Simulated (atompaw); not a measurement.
**A PAW (atompaw) potential for Si, from input to tests**

Do these settings give a usable potential? It is generated, then checked for scattering, ghosts and hardness.

Program: atompaw 4.2.0.5. Reference atom: PBE, scalar-relativistic, spherical and spin-unpolarised. All values are calculated.

## 1. Settings

Typed settings, in words:

```
element                 : silicon (Si, Z = 14)
type                    : PAW
frozen core             : [Ne]
valence charge          : 4
reference configuration : 3s2 3p2
partial waves           : 3s (bound): rc 1.65 bohr; 3s channel at -0.4 Ry: rc 1.65 bohr; 3p (bound): rc 2.45 bohr; 3p channel at 0.2 Ry: rc 2.45 bohr; 3d channel at 0.35 Ry: rc 2.45 bohr; 3d channel at 2.25 Ry: rc 2.45 bohr
local potential         : vpsmatchnc scheme with l = 3 at 0.5 Ry, radius 1.90 bohr
core correction         : smooth core density matched at 1.75 bohr
augmentation charge     : besselshape compensation charge, radius 2.30 bohr; PAW radius 2.45 bohr; waves and projectors: custom polynom2 7 10 vanderbiltortho
```

The nodes and maxima of the atom's own shells, from an earlier all-electron run, set the scale for the radii.

All-electron outer shells of the reference configuration (PBE, scalar-relativistic, ld1.x):

| shell | level (eV) | outermost node (bohr) | outermost maximum (bohr) |
| --- | --- | --- | --- |
| 2s | -139.50 | 0.15 | 0.45 |
| 2p | -95.56 | – | 0.39 |
| 3s | -10.81 | 0.72 | 1.80 |
| 3p | -4.08 | 0.72 | 2.17 |

## 2. Generation

The input, Si.input:

```
Si 14
GGA-PBE scalarrelativistic loggrid 1500 logderivrange -3 5 201
3 3 0 0 0 0
3 1 2
0 0 0
c
c
v
c
v
2
2.45 2.30 1.90 1.75
y
-0.4
n
y
0.2
n
y
0.35
y
2.25
n
custom polynom2 7 10 vanderbiltortho besselshape
3 0.5 vpsmatchnc
1.65
1.65
2.45
2.45
2.45
2.45
PWSCFOUT
UPFDX 0.0125d0 UPFXMIN -7.d0 UPFZMESH 14.d0
END
```

Command:

```bash
$ atompaw < Si.input > Si.log
```

The output, the file Si (summary file):

```text
 Completed calculations for Si (AE)

 Exchange-correlation type: GGA, Perdew-Burke-Ernzerhof

 Radial integration grid is logarithmic 
 r0 =   5.6515946E-04 h =   7.9122324E-03   n =      1500 rmax =   8.0000000E+01

 Scalar relativistic calculation

 AEatom converged in  30 iterations
   nz     =  14.00
   delta  =       2.219829244324E-17

 All Electron Orbital energies:         
  n  l      occupancy      energy
  1  0      2.0000000E+00 -1.3126400E+02
  2  0      2.0000000E+00 -1.0253096E+01
  3  0      2.0000000E+00 -7.9472925E-01
  2  1      6.0000000E+00 -7.0234712E+00
  3  1      2.0000000E+00 -2.9996295E-01

 Total energy
   Total                    :     -579.67368138932579

 ---
 Completed calculations for Si (SC)

 Exchange-correlation type: GGA, Perdew-Burke-Ernzerhof

 Radial integration grid is logarithmic 
 r0 =   5.6515946E-04 h =   7.9122324E-03   n =      1500 rmax =   8.0000000E+01

 Scalar relativistic calculation

 SCatom converged in   1 iterations
   nz     =  14.00
   delta  =       1.698419930797E-18

 Valence Electron Orbital energies:         
  n  l      occupancy      energy
   3  0      2.0000000E+00 -7.9472925E-01
   3  1      2.0000000E+00 -2.9996295E-01

 Total energy
   Total                    :     -579.67368138938764
   Valence                  :      -46.32758577969085

 PAW parameters: 
       lmax =            2
         rc =    2.4606407831859101     
        irc =         1060
   rc_shape =    2.3096798678695665     
    rc_vloc =    1.9101163967929535     
    rc_core =    1.7508523367951270     
   Vloc: VPS match (norm-conservation) with l= 3;e=   5.0000E-01
   Projector type: improved polynomial pseudization + Vanderbilt ortho.
   Bessel compensation charge shape zeroed at   2.3097E+00

 Number of basis functions     6
 No.   n  nodes  l      Energy         Cp coeff         Occ
  1    3    2    0   -0.7947292E+00  0.4831262E+04  0.2000000E+01
  2  999    3    0   -0.4000000E+00  0.6515845E+03  0.0000000E+00
  3    3    1    1   -0.2999630E+00  0.8267342E+02  0.2000000E+01
  4  999    2    1    0.2000000E+00  0.1529422E+02  0.0000000E+00
  5  999    0    2    0.3500000E+00 -0.5550376E+01  0.0000000E+00
  6  999    1    2    0.2250000E+01 -0.8114138E-03  0.0000000E+00

 Eigenvalues of overlap operator (in the basis of projectors):
    1        1.58369924E-03
    2        2.18751875E-01
    3        5.43265652E-01
    4        2.47258970E+02
    5        5.19847050E+03
    6        2.26308745E+04

 Orbital leakage outside PAW augmentation regions
   orb  is_core?  %out_of_sphere
   1 0    T           0.00
   2 0    T           0.00
   3 0    F          31.24
   2 1    T           0.01
   3 1    F          54.31

 Summary of PAW energies
   Total valence energy     :    -46.32759996380453
   Smooth energy            :      3.89178502566091
   One center               :    -50.21938498946543
   Smooth kinetic           :      2.31616489541523
   Vloc energy              :     -0.58269221550410
   Smooth exch-corr         :     -2.07062957426220
   One-center xc            :    -39.22671529304180
```

It took 2 s on 1 thread of Intel Xeon Platinum 8375C at 2.90GHz, shared host.

Partial waves on a coarse radial grid (AE all-electron, PS pseudo):

```tsv
r (bohr)	3p AE	3p PS	3s AE	3s PS
0.094	-0.0930	0.0018	0.1349	0.0177
0.188	-0.2039	0.0072	-0.1019	0.0377
0.283	-0.2554	0.0163	-0.2810	0.0624
0.377	-0.2491	0.0290	-0.3384	0.0929
0.471	-0.2030	0.0453	-0.3020	0.1304
0.565	-0.1335	0.0654	-0.2078	0.1751
0.660	-0.0515	0.0893	-0.0834	0.2271
0.754	0.0332	0.1167	0.0488	0.2842
0.848	0.1164	0.1475	0.1777	0.3451
0.942	0.1949	0.1817	0.2961	0.4079
1.037	0.2679	0.2193	0.4014	0.4708
1.131	0.3329	0.2591	0.4899	0.5300
1.225	0.3905	0.3010	0.5630	0.5841
1.319	0.4411	0.3443	0.6217	0.6313
1.413	0.4847	0.3880	0.6671	0.6704
1.508	0.5220	0.4317	0.7005	0.7011
1.602	0.5523	0.4731	0.7224	0.7224
1.696	0.5766	0.5115	0.7346	0.7346
1.790	0.5953	0.5456	0.7383	0.7383
1.885	0.6090	0.5745	0.7347	0.7347
1.979	0.6179	0.5965	0.7252	0.7252
2.073	0.6228	0.6115	0.7108	0.7108
2.167	0.6240	0.6194	0.6924	0.6924
2.262	0.6221	0.6208	0.6707	0.6707
2.356	0.6174	0.6173	0.6469	0.6469
2.450	0.6104	0.6104	0.6214	0.6214
```

## 3. Scattering by logarithmic derivatives

Taken from the files of the generation run. The phase is arctan(r·u′/u) with u = r·R, unwrapped, with energies in Ry. A pole is an energy at which the radial function vanishes at the test radius. The pseudo phase is shifted by a multiple of π to meet the all-electron one at the reference energy. Levels narrower than the energy grid can be missing from the poles. The last column is the largest difference on the grid between −1 and +1 Ry.

| channel | radius (bohr) | reference (Ry) | poles AE | poles PS | window around the reference with phases within 0.05 rad (Ry) | largest difference near zero (rad) |
| --- | --- | --- | --- | --- | --- | --- |
| s | 2.46 | -0.79 | 0.39 | 0.39 | the whole range | 0.000 |
| p | 2.46 | -0.30 | 1.28 | 1.28 | below 3.3 | 0.000 |
| d | 2.46 | 0.35 | 2.26 | 2.26 | below 4.3 | 0.001 |

Phases (rad) along the scan:

```tsv
E (Ry)	d AE	d PS	s AE	s PS
-3.00	1.340	1.341	1.262	1.262
-2.52	1.321	1.321	1.204	1.204
-2.04	1.295	1.295	1.100	1.100
-1.56	1.259	1.260	0.848	0.848
-1.08	1.207	1.207	-0.058	-0.058
-0.60	1.120	1.121	-1.129	-1.129
-0.12	0.946	0.947	-1.437	-1.437
0.36	0.471	0.470	-1.565	-1.565
0.84	-0.649	-0.649	-1.643	-1.643
1.32	-1.247	-1.246	-1.708	-1.708
1.80	-1.461	-1.460	-1.774	-1.774
2.28	-1.574	-1.574	-1.859	-1.859
2.76	-1.658	-1.658	-1.992	-1.993
3.24	-1.741	-1.739	-2.264	-2.268
3.72	-1.851	-1.843	-2.959	-2.972
4.20	-2.055	-2.021	-3.873	-3.884
4.68	-2.644	-2.461	-4.271	-4.277
```

## 4. Cutoff and ghost test in a Bessel basis

This step uses the generator's waves and projectors in a separate script. Basis: spherical Bessel functions vanishing at 20 bohr, q² up to the cutoff; potential fixed at the reference.

All-electron valence levels (Ry): 3s -0.7947, 3p -0.3000. The lowest levels of each channel (Ry) by cutoff; the last column sums, over occupied levels, occupation times the distance from the level at 400 Ry. A positive value at high cutoff is not a bound level.

```tsv
cutoff (Ry)	s #1	s #2	p #1	d #1	f #1	Σ f·Δε (mRy)
8	-0.8256	-0.0303	-0.2891	0.0547	0.1092	83.3
10	-0.8313	-0.0313	-0.2947	0.0547	0.1092	83.7
12	-1.1913	-0.6190	-0.2979	0.0547	0.1092	355.6
15	-6.1555	-0.7882	-0.2992	0.0546	0.1092	14.6
18	-14.1860	-0.7943	-0.2992	0.0546	0.1092	2.4
21	-17.9735	-0.7947	-0.2993	0.0546	0.1092	1.4
25	-20.3718	-0.7947	-0.2997	0.0546	0.1092	0.5
30	-22.2024	-0.7947	-0.2998	0.0546	0.1092	0.3
35	-22.9051	-0.7947	-0.2998	0.0546	0.1092	0.3
400	-23.1851	-0.7947	-0.3000	0.0546	0.1092	0.0
```

The sum stays within 10 mRy from 18 Ry and within 1 mRy from 25 Ry. The sum leaves out empty levels, which can need more. Ghost test: ghost state, bound below the all-electron valence or empty levels of the same l: s at -315.4 eV.

## 5. Results

```
                                                quantity             value
               cutoffs for 10 and 1 mRy, occupied levels   18 Ry and 25 Ry
                                            bound ghosts   s at -315.45 eV
largest phase difference near zero energy, channels read         0.001 rad
         lowest eigenvalue of the overlap (Bessel basis)         0.148 (s)
        share of valence orbitals outside the PAW sphere  3s 31 %, 3p 54 %
                                                UPF file           written
```

It has a bound ghost (s), a state that the atom doesn't have, and that rules the file out. It counts as soft on the atom at that tolerance, with 18 Ry needed at the looser tolerance. Near zero energy the phases of the channels with partial waves agree within 0.001 rad. All of this concerns the isolated atom, not yet a solid.
